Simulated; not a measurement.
**Alloy of MgO and CaO (8 of 32 Mg sites exchanged), 64 atoms**

Wanted: the relaxed alloy cell and its gap (PBEsol, HSE06 and r²SCAN).

All numbers are computed with an electronic-structure code (PAW, plane waves).

## (1) The starting cell

64 atoms (32 O, 8 Ca, 24 Mg); a = 8.705 Å, b = 8.705 Å, c = 8.705 Å, α = 90.00°, β = 90.00°, γ = 90.00°. All atoms were shaken off their sites by about 0.02 Å along each axis.

Steps to follow: (2) PBEsol cell relaxation at the single k point (½, ½, ½), on 7 threads of Arm Neoverse-V2; (3) HSE06 single point at the Γ point alone, on 7 threads of Arm Neoverse-V2; (4) r²SCAN single point at the Γ point alone, on 7 threads of Arm Neoverse-V2.

## (2) Relaxing cell and atoms with PBEsol

The input, in.yaml:

```yaml
crystal:
  lattice:
    - [8.705406, 0.000000, 0.000000]
    - [0.000000, 8.705406, 0.000000]
    - [0.000000, 0.000000, 8.705406]
  atoms:
    - { symbol: O, position: [0.245762, 0.001737, 0.001416] }
    - { symbol: O, position: [0.250389, 0.001854, 0.501381] }
    - { symbol: O, position: [0.249968, 0.498302, 0.000064] }
    - { symbol: O, position: [0.250568, 0.500129, 0.501555] }
    - { symbol: O, position: [0.749344, 0.003171, 0.999889] }
    - { symbol: O, position: [0.753275, 0.000153, 0.500949] }
    - { symbol: O, position: [0.749644, 0.499631, 0.993060] }
    - { symbol: O, position: [0.748787, 0.497965, 0.495200] }
    - { symbol: O, position: [0.002334, 0.249820, 0.000559] }
    - { symbol: O, position: [0.001041, 0.250911, 0.499303] }
    - { symbol: O, position: [0.001619, 0.751906, 0.999205] }
    - { symbol: O, position: [0.999046, 0.750639, 0.497279] }
    - { symbol: O, position: [0.497876, 0.251380, 0.998442] }
    - { symbol: O, position: [0.502592, 0.246916, 0.499498] }
    - { symbol: O, position: [0.501827, 0.753397, 0.000795] }
    - { symbol: O, position: [0.498524, 0.750059, 0.496099] }
    - { symbol: O, position: [0.994994, 0.005517, 0.253765] }
    - { symbol: O, position: [0.000164, 0.999849, 0.749558] }
    - { symbol: O, position: [0.001839, 0.502963, 0.248041] }
    - { symbol: O, position: [0.000485, 0.505303, 0.748419] }
    - { symbol: O, position: [0.499721, 0.001469, 0.246547] }
    - { symbol: O, position: [0.502586, 0.000158, 0.753278] }
    - { symbol: O, position: [0.498869, 0.497390, 0.249729] }
    - { symbol: O, position: [0.497486, 0.497851, 0.751433] }
    - { symbol: O, position: [0.250799, 0.245152, 0.253006] }
    - { symbol: O, position: [0.252414, 0.253664, 0.744246] }
    - { symbol: O, position: [0.249107, 0.748059, 0.253591] }
    - { symbol: O, position: [0.253886, 0.749902, 0.749102] }
    - { symbol: O, position: [0.750452, 0.248425, 0.251166] }
    - { symbol: O, position: [0.750880, 0.252463, 0.748595] }
    - { symbol: O, position: [0.747947, 0.750727, 0.253351] }
    - { symbol: O, position: [0.748371, 0.750010, 0.747648] }
    - { symbol: Ca, position: [0.998759, 0.003651, 0.999169] }
    - { symbol: Ca, position: [0.499765, 0.498274, 0.497587] }
    - { symbol: Ca, position: [0.250470, 0.253964, 0.993693] }
    - { symbol: Ca, position: [0.253445, 0.750622, 0.501696] }
    - { symbol: Ca, position: [0.256255, 0.003035, 0.247860] }
    - { symbol: Ca, position: [0.252064, 0.998654, 0.749088] }
    - { symbol: Ca, position: [0.248327, 0.503578, 0.247836] }
    - { symbol: Ca, position: [0.749046, 0.499220, 0.250421] }
    - { symbol: Mg, position: [0.999277, 0.002798, 0.502932] }
    - { symbol: Mg, position: [0.001480, 0.498115, 0.995876] }
    - { symbol: Mg, position: [0.000535, 0.500194, 0.500406] }
    - { symbol: Mg, position: [0.497916, 0.999145, 0.001177] }
    - { symbol: Mg, position: [0.500428, 0.000647, 0.498260] }
    - { symbol: Mg, position: [0.505056, 0.496560, 0.999489] }
    - { symbol: Mg, position: [0.247169, 0.250702, 0.497444] }
    - { symbol: Mg, position: [0.248474, 0.751285, 0.000978] }
    - { symbol: Mg, position: [0.752800, 0.253940, 0.001255] }
    - { symbol: Mg, position: [0.753183, 0.249036, 0.500648] }
    - { symbol: Mg, position: [0.750708, 0.744484, 0.000684] }
    - { symbol: Mg, position: [0.751495, 0.748502, 0.499379] }
    - { symbol: Mg, position: [0.252225, 0.501885, 0.748434] }
    - { symbol: Mg, position: [0.750963, 0.003001, 0.248706] }
    - { symbol: Mg, position: [0.750575, 0.000752, 0.750330] }
    - { symbol: Mg, position: [0.749565, 0.498448, 0.754442] }
    - { symbol: Mg, position: [0.999831, 0.253106, 0.253897] }
    - { symbol: Mg, position: [0.000917, 0.251266, 0.750121] }
    - { symbol: Mg, position: [0.997667, 0.749454, 0.251481] }
    - { symbol: Mg, position: [0.002788, 0.747378, 0.745961] }
    - { symbol: Mg, position: [0.498952, 0.250381, 0.249318] }
    - { symbol: Mg, position: [0.504422, 0.246800, 0.749074] }
    - { symbol: Mg, position: [0.498596, 0.751502, 0.253645] }
    - { symbol: Mg, position: [0.496709, 0.747511, 0.754116] }
kpoints:
  mp_grid: { grid: [1, 1, 1], shift: [0.5, 0.5, 0.5] }
hamiltonian:
  xc: pbesol
scf:
  occupations: { method: fermi_dirac, width: 0.01 }
relax:
  f_tol: 0.03
  max_steps: 80
  escape_saddle: false
  adjacent_minimum: "off"
  cell: { fix: [shape] }
output:
  forces: true
  eigenvalues: true
  populations: true
```

Run with:

```
dft run in.yaml --threads 7 --pin off --max-ram 13300MiB --runs-dir r --events-out ev --progress --plain
```

After this run come: HSE06 single point; r²SCAN on the same atoms.

Before running it: what results should come out? Wanted: for each run, top filled to lowest empty.

**Answer**, as computed:

| level | time | k points | top filled to lowest empty (eV) |
| --- | --- | --- | --- |
| PBEsol, relaxation | 93 s (7 CPU threads) | (½, ½, ½) | 6.21 |
| HSE06 | 4.8 min (7 CPU threads) | Γ | 5.88 |
| r²SCAN | 26 s (7 CPU threads) | Γ | 4.97 |

| quantity | value |
| --- | --- |
| relaxation | 7 recorded steps, 3.32 eV gained |
| largest shift | 0.20 Å (O1) |
| relaxed cell | a = 8.755 Å, b = 8.755 Å, c = 8.755 Å, α = 90.00°, β = 90.00°, γ = 90.00° |
| mean bonds | Ca–O 2.267, Mg–O 2.164 Å |

The relaxation lowers the energy by 3.32 eV; the largest shift is 0.20 Å (O1), while the volume changes by +1.7 %. The mean lengths of the listed bonds run from Mg–O 2.16 Å to Ca–O 2.27 Å. At the same k points, r²SCAN gives a spacing 0.91 eV smaller than the 5.88 eV of HSE06. Rows on different k points differ by sampling as well as by level. The HSE06 single point took about 11 times as long as the r²SCAN one on the same kind of device. With one k point the spacing samples only the states that fold onto it, so it can exceed the gap over the zone.
